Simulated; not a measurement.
# C8: the cost of one run

Computed with an electronic-structure code (DFT unrestricted B3LYP, Gaussian basis cc-pVTZ, and further levels as typed in the inputs, unless a step's input says otherwise).

### 1 Starting point

Bond lengths: C1–C2 1.300 Å, C2–C3 1.285 Å, C3–C4 1.285 Å, C4–C5 1.285 Å, C5–C6 1.285 Å, C6–C7 1.285 Å, C7–C8 1.300 Å. Angles: C1–C2–C3 180.0°, C2–C3–C4 180.0°, C3–C4–C5 180.0°, C4–C5–C6 180.0°, C5–C6–C7 180.0°, C6–C7–C8 180.0°.

As a file:

```xyz
8

C     0.0000    0.0000   -4.5125
C     0.0000    0.0000   -3.2125
C     0.0000    0.0000   -1.9275
C     0.0000    0.0000   -0.6425
C     0.0000    0.0000    0.6425
C     0.0000    0.0000    1.9275
C     0.0000    0.0000    3.2125
C     0.0000    0.0000    4.5125
```

### 2 Relaxing the atoms: C8

File input.yaml:

```yaml
relax:
  f_tol: 0.001
  max_steps: 200
crystal:
  periodic: [false, false, false]
  atoms:
    - { symbol: C, position_ang: [0.0, 0.0, -4.5125] }
    - { symbol: C, position_ang: [0.0, 0.0, -3.2125] }
    - { symbol: C, position_ang: [0.0, 0.0, -1.9275] }
    - { symbol: C, position_ang: [0.0, 0.0, -0.6425] }
    - { symbol: C, position_ang: [0.0, 0.0, 0.6425] }
    - { symbol: C, position_ang: [0.0, 0.0, 1.9275] }
    - { symbol: C, position_ang: [0.0, 0.0, 3.2125] }
    - { symbol: C, position_ang: [0.0, 0.0, 4.5125] }
basis:
  gaussian: { orbitals: cc-pVTZ }
hamiltonian:
  xc: { name: B3LYP }
magnetization:
  spin_polarized: true
```

On the command line:

```console
$ dft run input.yaml --threads 4 --pin off --max-ram 6144MiB --backend cpu --events-out ev --progress --plain --runs-dir out
```

Q: Estimate wall time and peak memory on 4 threads of Arm Neoverse V2, shared host.

About 93 s, with a peak of 1.1 GiB.
